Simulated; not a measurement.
**C4H7B (SMILES C#CB(C)C): PBE/cc-pVDZ**

Aim: the electronic atomisation energy of C4H7B at PBE/cc-pVDZ, from 4 runs. 

Program for the calculation: unnamed code.

33 further runs of the same task are left out: 33 set aside as unsound or not needed. Runs told in other sessions of the task aren't counted.

### 1 Starting point

C4H7B has 12 atoms, charge 0, and is taken as a singlet. As SMILES, `C#CB(C)C`. The shape is that of a PBE0-D4/def2-TZVP optimisation.

Bond lengths: C1–C2 1.208 Å, C2–B3 1.525 Å, B3–C4 1.564 Å, B3–C5 1.564 Å, C1–H6 1.066 Å, C4–H7 1.093 Å, C4–H8 1.101 Å, C4–H9 1.091 Å, C5–H10 1.101 Å, C5–H11 1.091 Å, C5–H12 1.093 Å. Some angles: C1–C2–B3 179.9°, C2–B3–C4 119.1°, C2–B3–C5 119.2°, C4–B3–C5 121.7°, C2–C1–H6 180.0°, B3–C4–H7 113.4°, B3–C4–H8 106.2°, B3–C4–H9 114.2°, B3–C5–H10 106.3°, B3–C5–H11 114.3°.

### 2 A single-point energy at PBE/cc-pVDZ

Input file job.yaml:

```yaml
crystal:
  periodic: [false, false, false]
  atoms:
    - {symbol: C, position_ang: [-0.661600, 2.532300, 0.484500]}
    - {symbol: C, position_ang: [-0.357900, 1.383300, 0.266900]}
    - {symbol: B, position_ang: [0.024200, -0.067500, -0.009200]}
    - {symbol: C, position_ang: [-0.665800, -1.205600, 0.811900]}
    - {symbol: C, position_ang: [1.094600, -0.379000, -1.106000]}
    - {symbol: H, position_ang: [-0.929800, 3.545600, 0.676300]}
    - {symbol: H, position_ang: [-0.078400, -2.125800, 0.854900]}
    - {symbol: H, position_ang: [-1.592200, -1.454800, 0.272500]}
    - {symbol: H, position_ang: [-0.970700, -0.909700, 1.817200]}
    - {symbol: H, position_ang: [2.071000, -0.357100, -0.598500]}
    - {symbol: H, position_ang: [1.148800, 0.363300, -1.904000]}
    - {symbol: H, position_ang: [0.995000, -1.380100, -1.532400]}
basis:
  gaussian: {orbitals: cc-pVDZ}
hamiltonian: {xc: pbe}
accuracy: high
output: {orbitals: {seedname: orbitals}}
```

Started as:

```sh
$ dft run job.yaml --threads 1 --pin off --max-ram 2610MiB --events-out events.jsonl --progress --plain --runs-dir runs
```

What it wrote:

```text
Warning: RAYON_NUM_THREADS=1 ignored (pool sized by the plan → 1); use --threads N
Functional definition: PBE
  name "PBE"
  parameter kappa = 0.804
  parameter beta = 0.06672455060314922
  exchange = pbe_x(kappa = kappa, mu = beta*pi^2/3)
  correlation = pbe_c(beta = beta)
2485 factors; integrals over basis functions are off by at most 3.4e-9 eV
mean field evaluation 1: about -4915.7802 eV, gradient 7.4e1 eV
mean field evaluation 2: about -4902.2463 eV, gradient 9.8e1 eV
mean field evaluation 4: about -4929.8553 eV, gradient 9.7e0 eV
mean field evaluation 8: about -4930.0787 eV, gradient 7.5e-2 eV
mean field evaluation 16: about -4930.0787 eV, gradient 2.9e-6 eV
mean field -4930.07870528 eV, -181.1770506918 hartree, gradient 4.0e-8 eV, S^2 0.000000; 0 other end points of the search recorded, 0 dependent functions left out
reference -4930.07870903 eV, -181.1770508294 hartree; 18, 18 occupied and 87, 87 virtual orbitals, 2485 factors
Total energy: -4930.07870903 eV, -181.1770508294 hartree
```

Wall time 8.7 s (1 thread of Arm Neoverse V2, shared host); peak memory 0.3 GiB.

### 3 The B atom at the same level

Input file run.yaml:

```yaml
crystal:
  periodic: [false, false, false]
  atoms:
    - {symbol: B, position_ang: [0.000000, 0.000000, 0.000000]}
basis:
  gaussian: {orbitals: cc-pVDZ}
hamiltonian: {xc: pbe}
magnetization: {spin_polarized: true, initial_magnetization: 1}
accuracy: high
```

Run the same way, it converges to -24.60721 Eh (log not shown).

### 4 The C atom at the same level

Input file input.yaml:

```yaml
basis:
  gaussian:
    orbitals: cc-pVDZ
crystal:
  periodic: [false, false, false]
  atoms:
    - {symbol: C, position_ang: [0.000000, 0.000000, 0.000000]}
magnetization:
  spin_polarized: true
  initial_magnetization: 2
hamiltonian:
  xc: {name: PBE}
accuracy: high
```

Run the same way, it converges to -37.78854 Eh (log not shown).

### 5 The H atom at the same level

Input file input.yaml:

```yaml
crystal:
  periodic: [false, false, false]
  atoms:
    - symbol: H
      position_ang: [0.000000, 0.000000, 0.000000]
basis:
  gaussian:
    orbitals: cc-pVDZ
magnetization:
  spin_polarized: true
  initial_magnetization: 1
hamiltonian:
  xc: pbe
accuracy: high
```

Run the same way, it converges to -0.49863 Eh (log not shown).

### 6 Results

At PBE/cc-pVDZ:

| quantity | value |
| --- | --- |
| molecule: total energy | -181.17705 Eh |
| molecule: HOMO energy | -6.34 eV |
| molecule: LUMO energy | -2.18 eV |
| molecule: HOMO–LUMO gap | 4.16 eV |
| B atom: total energy | -24.60721 Eh |
| B atom: ⟨S²⟩ | 0.753 |
| C atom: total energy | -37.78854 Eh |
| C atom: ⟨S²⟩ | 2.002 |
| H atom: total energy | -0.49863 Eh |
| H atom: ⟨S²⟩ | 0.750 |
| electronic atomisation energy | 52.390 eV |

Taking the molecule apart into free atoms costs 52.39 eV (1208 kcal/mol), before zero-point energy and without spin-orbit coupling.
